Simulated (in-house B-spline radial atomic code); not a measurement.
# Mt¹⁸⁺: excited configurations in jj coupling

How much energy does it take to promote electrons of Mt¹⁸⁺ to other shells? Each configuration is solved by itself and compared with the reference.

Program: in-house B-spline radial atomic code version 1. Level of theory: Dirac-Hartree-Fock, average of configuration, Fermi nucleus, basis-set limit. These are calculated values, not measurements, unless marked.

### Step 1. What is computed

| Quantity | Value |
| --- | --- |
| element | meitnerium (Z = 109) |
| charge | +18 |
| electrons | 91 |
| configuration | 1s2 2s2 2p6 3s2 3p6 3d10 4s2 4p6 4d10 4f14 5s2 5p6 5d10 5f-5 6s2 6p6 |
| Hamiltonian | Dirac-Coulomb |
| nucleus | Fermi, rms radius 6.020 fm |

In configurations, a minus sign after the shell means j = l − 1/2 and a plus sign j = l + 1/2; the count of electrons follows.

The run's settings:

```ini
Z = 109
electrons = 91.0
configuration = 1s2 2s2 2p6 3s2 3p6 3d10 4s2 4p6 4d10 4f14 5s2 5p6 5d10 5f-5 6s2 6p6
hamiltonian = dirac
method = hf
spin_polarised = False
nucleus = fermi
rms_radius = 6.019619753085271
mass_number = 277
atomic_mass = 277.153525
speed_of_light = 137.035999084
```

The reference is known from an earlier run: -43811.365158 hartree in all. Up to eight levels, counted from the top:

```tsv
orbital	occupation	energy (eV)	<r> (bohr)
5p1/2	2	-1015.86	0.4847
5p3/2	4	-825.81	0.5581
5d3/2	4	-670.02	0.5876
5d5/2	6	-630.51	0.6085
6s1/2	2	-477.38	0.8969
5f5/2	5	-448.17	0.6676
6p1/2	2	-430.94	0.9291
6p3/2	4	-372.10	1.057
```

### Step 2. Run with 1s2 2s2 2p6 3s2 3p6 3d10 4s2 4p6 4d10 4f14 5s2 5p6 5d-3 5d+6 5f-2 5f+3 6s2 6p6 10f-1

The run's settings:

```ini
Z = 109
electrons = 91.0
configuration = 1s2 2s2 2p6 3s2 3p6 3d10 4s2 4p6 4d10 4f14 5s2 5p6 5d-3 5d+6 5f-2 5f+3 6s2 6p6 10f-1
hamiltonian = dirac
method = hf
spin_polarised = False
nucleus = fermi
rms_radius = 6.019619753085271
mass_number = 277
atomic_mass = 277.153525
speed_of_light = 137.035999084
```

Main fields of the result record, rounded:

```text
status: converged
scf [iteration, energy, orbital gradient]:
  - [1, -43719.1883777, 3.58]
  - [2, -43781.582368, 0.816]
  - [3, -43787.9052999, 0.276]
  - [4, -43788.5413249, 0.0995]
  - [5, -43788.6194949, 0.0268]
  - [6, -43788.6273321, 0.00775]
  - [7, -43788.6276681, 0.000286]
  - [8, -43788.6276685, 2.09e-05]
  - [9, -43788.6276685, 5.06e-07]
energy [hartree]: {"total": -43788.6276685, "kinetic": 60675.4503402, "nuclear": -118094.654583, "coulomb": 14247.8361115, "exact_exchange": -617.259537288}
breit [hartree]: {"gaunt": 79.67051, "retardation": -8.135246, "frequency_dependence": -2.265254}
qed [hartree]: {"self_energy": 75.00878, "uehling": -25.35503, "wichmann_kroll": 1.57651}
recoil [hartree]: 0.04350992
total_with_corrections [hartree]: -43668.0838876
orbitals [hartree, bohr; first row names the columns]:
  - ["name", "occ", "eps", "<r>"]
  - ["1s1/2", 2.0, -6587.809, 0.010342]
  - ["2s1/2", 2.0, -1342.6105, 0.042442]
  - ["2p1/2", 2.0, -1303.9659, 0.033255]
  - ["2p3/2", 4.0, -962.19753, 0.046073]
  - ["3s1/2", 2.0, -373.21455, 0.11199]
  - ["3p1/2", 2.0, -355.02498, 0.10392]
  - ["3p3/2", 4.0, -272.27759, 0.12666]
  - ["3d3/2", 4.0, -244.39824, 0.10828]
  - ["3d5/2", 6.0, -229.88405, 0.11456]
  - ["4s1/2", 2.0, -118.74924, 0.24028]
  - ["4p1/2", 2.0, -109.97341, 0.23623]
  - ["4p3/2", 4.0, -86.362435, 0.27693]
  - ["4d3/2", 4.0, -72.746352, 0.26912]
  - ["4d5/2", 6.0, -68.828009, 0.27988]
  - ["4f5/2", 6.0, -51.006502, 0.25974]
  - ["4f7/2", 8.0, -49.886625, 0.26495]
  - ["5s1/2", 2.0, -42.343465, 0.47434]
  - ["5p1/2", 2.0, -38.263454, 0.48221]
  - ["5p3/2", 4.0, -31.494208, 0.55561]
  - ["5d3/2", 3.0, -25.430834, 0.58304]
  - ["5d5/2", 6.0, -24.398963, 0.60405]
  - ["5f5/2", 2.0, -17.338787, 0.65976]
  - ["5f7/2", 3.0, -17.183452, 0.66881]
  - ["6s1/2", 2.0, -18.368139, 0.88667]
  - ["6p1/2", 2.0, -16.579053, 0.91917]
  - ["6p3/2", 4.0, -14.405705, 1.0393]
  - ["10f5/2", 1.0, -2.400868, 5.6504]
sum_r [bohr^k]: {"-1": 1084.109, "1": 37.16398, "2": 55.55738}
energy_minus_base [hartree]: 22.7374898
energy_minus_base_with_corrections [hartree]: 22.701062
```

Wall time 2.4 s (1 thread, shared host).

energy_minus_base is the energy less that of the reference run.

### Step 3. 1s2 2s2 2p6 3s2 3p6 3d10 4s2 4p6 4d10 4f14 5s2 5p6 5d10 5f-3 5f+1 6s2 6p6 8p+1

The run's settings:

```ini
Z = 109
electrons = 91.0
configuration = 1s2 2s2 2p6 3s2 3p6 3d10 4s2 4p6 4d10 4f14 5s2 5p6 5d10 5f-3 5f+1 6s2 6p6 8p+1
hamiltonian = dirac
method = hf
spin_polarised = False
nucleus = fermi
rms_radius = 6.019619753085271
mass_number = 277
atomic_mass = 277.153525
speed_of_light = 137.035999084
```

From the record:

```text
status: converged
scf [iteration, energy, orbital gradient]:
  - [1, -43732.8431471, 3.58]
  - [2, -43793.3055045, 0.794]
  - [3, -43799.444483, 0.269]
  - [4, -43800.0612431, 0.0973]
  - [5, -43800.1354734, 0.0266]
  - [6, -43800.1432234, 0.00774]
  - [7, -43800.1435545, 0.000295]
  - [8, -43800.1435549, 1.59e-05]
  - [9, -43800.1435549, 2.86e-07]
energy [hartree]: {"total": -43800.1435549, "kinetic": 60689.8063881, "nuclear": -118153.232373, "coulomb": 14282.6460709, "exact_exchange": -619.363641239}
breit [hartree]: {"gaunt": 79.71751, "retardation": -8.140049, "frequency_dependence": -2.265301}
qed [hartree]: {"self_energy": 75.00646, "uehling": -25.35418, "wichmann_kroll": 1.57646}
recoil [hartree]: 0.04351128
total_with_corrections [hartree]: -43679.5591382
orbitals [hartree, bohr; first row names the columns]:
  - ["name", "occ", "eps", "<r>"]
  - ["1s1/2", 2.0, -6587.265, 0.010342]
  - ["2s1/2", 2.0, -1342.1036, 0.042443]
  - ["2p1/2", 2.0, -1303.4565, 0.033257]
  - ["2p3/2", 4.0, -961.69132, 0.046075]
  - ["3s1/2", 2.0, -372.80273, 0.112]
  - ["3p1/2", 2.0, -354.62389, 0.10393]
  - ["3p3/2", 4.0, -271.8611, 0.12667]
  - ["3d3/2", 4.0, -244.02445, 0.10829]
  - ["3d5/2", 6.0, -229.44141, 0.11456]
  - ["4s1/2", 2.0, -118.37392, 0.24029]
  - ["4p1/2", 2.0, -109.61902, 0.2362]
  - ["4p3/2", 4.0, -85.98414, 0.27696]
  - ["4d3/2", 4.0, -72.409794, 0.26885]
  - ["4d5/2", 6.0, -68.44178, 0.27991]
  - ["4f5/2", 6.0, -50.672775, 0.2598]
  - ["4f7/2", 8.0, -49.476467, 0.26509]
  - ["5s1/2", 2.0, -42.044083, 0.47481]
  - ["5p1/2", 2.0, -38.102027, 0.48327]
  - ["5p3/2", 4.0, -31.163125, 0.55614]
  - ["5d3/2", 4.0, -25.236528, 0.5844]
  - ["5d5/2", 6.0, -23.992124, 0.60514]
  - ["5f5/2", 3.0, -17.161166, 0.66053]
  - ["5f7/2", 1.0, -16.867101, 0.67125]
  - ["6s1/2", 2.0, -18.125829, 0.88806]
  - ["6p1/2", 2.0, -16.36887, 0.91963]
  - ["6p3/2", 4.0, -14.17036, 1.0419]
  - ["8p3/2", 1.0, -5.4761444, 2.593]
sum_r [bohr^k]: {"-1": 1084.647, "1": 34.04862, "2": 27.20176}
energy_minus_base [hartree]: 11.2216035
energy_minus_base_with_corrections [hartree]: 11.2258114
```

Wall time 2.3 s (1 thread, shared host).

### Step 4. Run with 1s2 2s2 2p6 3s2 3p6 3d10 4s2 4p6 4d10 4f14 5s2 5p6 5d10 5f+5 6s2 6p-1 6p+4 8s1

The run's settings:

```ini
Z = 109
electrons = 91.0
configuration = 1s2 2s2 2p6 3s2 3p6 3d10 4s2 4p6 4d10 4f14 5s2 5p6 5d10 5f+5 6s2 6p-1 6p+4 8s1
hamiltonian = dirac
method = hf
spin_polarised = False
nucleus = fermi
rms_radius = 6.019619753085271
mass_number = 277
atomic_mass = 277.153525
speed_of_light = 137.035999084
```

From the record:

```text
status: converged
scf [iteration, energy, orbital gradient]:
  - [1, -43731.6144474, 3.59]
  - [2, -43793.3151751, 0.964]
  - [3, -43799.9265001, 0.304]
  - [4, -43800.5747186, 0.103]
  - [5, -43800.6515142, 0.0325]
  - [6, -43800.659682, 0.00767]
  - [7, -43800.659993, 0.000193]
  - [8, -43800.6599932, 1.33e-05]
  - [9, -43800.6599932, 4.03e-07]
energy [hartree]: {"total": -43800.6599932, "kinetic": 60680.9463426, "nuclear": -118167.611582, "coulomb": 14305.8403652, "exact_exchange": -619.835118613}
breit [hartree]: {"gaunt": 79.65879, "retardation": -8.136087, "frequency_dependence": -2.266138}
qed [hartree]: {"self_energy": 75.00455, "uehling": -25.35279, "wichmann_kroll": 1.576317}
recoil [hartree]: 0.04353194
total_with_corrections [hartree]: -43680.1318167
orbitals [hartree, bohr; first row names the columns]:
  - ["name", "occ", "eps", "<r>"]
  - ["1s1/2", 2.0, -6587.1035, 0.010342]
  - ["2s1/2", 2.0, -1341.8629, 0.042442]
  - ["2p1/2", 2.0, -1303.2184, 0.033256]
  - ["2p3/2", 4.0, -961.44448, 0.046074]
  - ["3s1/2", 2.0, -372.50089, 0.112]
  - ["3p1/2", 2.0, -354.2787, 0.10393]
  - ["3p3/2", 4.0, -271.58075, 0.12667]
  - ["3d3/2", 4.0, -243.65069, 0.10827]
  - ["3d5/2", 6.0, -229.19579, 0.11457]
  - ["4s1/2", 2.0, -118.07636, 0.24031]
  - ["4p1/2", 2.0, -109.29058, 0.23629]
  - ["4p3/2", 4.0, -85.699147, 0.27702]
  - ["4d3/2", 4.0, -72.09324, 0.26882]
  - ["4d5/2", 6.0, -68.169444, 0.28006]
  - ["4f5/2", 6.0, -50.29263, 0.26004]
  - ["4f7/2", 8.0, -49.253958, 0.26506]
  - ["5s1/2", 2.0, -41.78865, 0.47532]
  - ["5p1/2", 2.0, -37.702835, 0.48404]
  - ["5p3/2", 4.0, -31.016028, 0.55719]
  - ["5d3/2", 4.0, -24.73625, 0.58475]
  - ["5d5/2", 6.0, -23.997861, 0.60662]
  - ["5f7/2", 5.0, -16.727306, 0.67404]
  - ["6s1/2", 2.0, -17.90399, 0.89102]
  - ["6p1/2", 1.0, -16.21819, 0.92405]
  - ["6p3/2", 4.0, -14.054877, 1.0463]
  - ["8s1/2", 1.0, -6.2785204, 2.3057]
sum_r [bohr^k]: {"-1": 1084.779, "1": 33.60624, "2": 25.3633}
energy_minus_base [hartree]: 10.7051652
energy_minus_base_with_corrections [hartree]: 10.6531329
```

Run time: 2.1 s. Hardware: 1 thread, shared host.

### Step 5. Configuration 1s2 2s2 2p6 3s2 3p6 3d10 4s2 4p6 4d10 4f14 5s2 5p6 5d10 5f-5 6s2 6p-2 6p+3 7f+1

The run's settings:

```ini
Z = 109
electrons = 91.0
configuration = 1s2 2s2 2p6 3s2 3p6 3d10 4s2 4p6 4d10 4f14 5s2 5p6 5d10 5f-5 6s2 6p-2 6p+3 7f+1
hamiltonian = dirac
method = hf
spin_polarised = False
nucleus = fermi
rms_radius = 6.019619753085271
mass_number = 277
atomic_mass = 277.153525
speed_of_light = 137.035999084
```

From the record:

```text
status: converged
scf [iteration, energy, orbital gradient]:
  - [1, -43734.3983996, 3.66]
  - [2, -43796.1648942, 0.875]
  - [3, -43802.6102329, 0.295]
  - [4, -43803.241028, 0.101]
  - [5, -43803.3171456, 0.0323]
  - [6, -43803.32491, 0.00779]
  - [7, -43803.3252085, 0.000262]
  - [8, -43803.3252088, 1.88e-05]
  - [9, -43803.3252088, 5.73e-07]
energy [hartree]: {"total": -43803.3252088, "kinetic": 60690.8842279, "nuclear": -118196.356373, "coulomb": 14323.0926245, "exact_exchange": -620.945688271}
breit [hartree]: {"gaunt": 79.70011, "retardation": -8.135232, "frequency_dependence": -2.261064}
qed [hartree]: {"self_energy": 74.99643, "uehling": -25.35345, "wichmann_kroll": 1.576405}
recoil [hartree]: 0.04349719
total_with_corrections [hartree]: -43682.7585154
orbitals [hartree, bohr; first row names the columns]:
  - ["name", "occ", "eps", "<r>"]
  - ["1s1/2", 2.0, -6586.8517, 0.010342]
  - ["2s1/2", 2.0, -1341.6282, 0.042442]
  - ["2p1/2", 2.0, -1303.0002, 0.033256]
  - ["2p3/2", 4.0, -961.20625, 0.046074]
  - ["3s1/2", 2.0, -372.27521, 0.112]
  - ["3p1/2", 2.0, -354.11923, 0.10394]
  - ["3p3/2", 4.0, -271.3243, 0.12667]
  - ["3d3/2", 4.0, -243.53848, 0.1083]
  - ["3d5/2", 6.0, -228.89718, 0.11456]
  - ["4s1/2", 2.0, -117.8739, 0.24035]
  - ["4p1/2", 2.0, -109.1321, 0.23624]
  - ["4p3/2", 4.0, -85.491343, 0.27706]
  - ["4d3/2", 4.0, -71.937159, 0.26898]
  - ["4d5/2", 6.0, -67.952896, 0.27999]
  - ["4f5/2", 6.0, -50.229717, 0.25988]
  - ["4f7/2", 8.0, -48.966342, 0.26529]
  - ["5s1/2", 2.0, -41.617689, 0.47573]
  - ["5p1/2", 2.0, -37.753032, 0.48456]
  - ["5p3/2", 4.0, -30.749563, 0.5586]
  - ["5d3/2", 4.0, -25.033429, 0.58684]
  - ["5d5/2", 6.0, -23.575004, 0.60745]
  - ["5f5/2", 5.0, -16.868807, 0.66543]
  - ["6s1/2", 2.0, -17.833485, 0.89195]
  - ["6p1/2", 2.0, -16.160044, 0.92416]
  - ["6p3/2", 3.0, -13.9814, 1.0487]
  - ["7f7/2", 1.0, -5.6188415, 2.2631]
sum_r [bohr^k]: {"-1": 1085.042, "1": 33.43018, "2": 24.94625}
energy_minus_base [hartree]: 8.03994961
energy_minus_base_with_corrections [hartree]: 8.0264342
```

Run time: 2.2 s. Hardware: 1 thread, shared host.

### Step 6. Energies above the reference

| net move | configuration | energy above the reference (eV) | with Breit, QED, recoil (eV) | largest <r> (bohr) |
| --- | --- | --- | --- | --- |
| 6p3/2 → 7f7/2 | 1s2 2s2 2p6 3s2 3p6 3d10 4s2 4p6 4d10 4f14 5s2 5p6 5d10 5f-5 6s2 6p-2 6p+3 7f+1 | 218.78 | 218.41 | 2.26 |
| 5×5f5/2, 6p1/2 → 5×5f7/2, 8s | 1s2 2s2 2p6 3s2 3p6 3d10 4s2 4p6 4d10 4f14 5s2 5p6 5d10 5f+5 6s2 6p-1 6p+4 8s1 | 291.30 | 289.89 | 2.31 |
| 2×5f5/2 → 5f7/2, 8p3/2 | 1s2 2s2 2p6 3s2 3p6 3d10 4s2 4p6 4d10 4f14 5s2 5p6 5d10 5f-3 5f+1 6s2 6p6 8p+1 | 305.36 | 305.47 | 2.59 |
| 5d3/2, 3×5f5/2 → 10f5/2, 3×5f7/2 | 1s2 2s2 2p6 3s2 3p6 3d10 4s2 4p6 4d10 4f14 5s2 5p6 5d-3 5d+6 5f-2 5f+3 6s2 6p6 10f-1 | 618.72 | 617.73 | 5.65 |

What this shows: The energies run from 218.78 eV (6p3/2 → 7f7/2) to 618.72 eV (5d3/2, 3×5f5/2 → 10f5/2, 3×5f7/2). Koopmans' estimate of the ionisation threshold is 372.10 eV; 1 configuration exceeds it by over 2 % and could autoionise. Two partly filled shells share a symmetry and can mix in the average, which may lower the energy, for: 5d3/2, 3×5f5/2 → 10f5/2, 3×5f7/2. These are averages over configurations, without correlation, not spectroscopic levels.
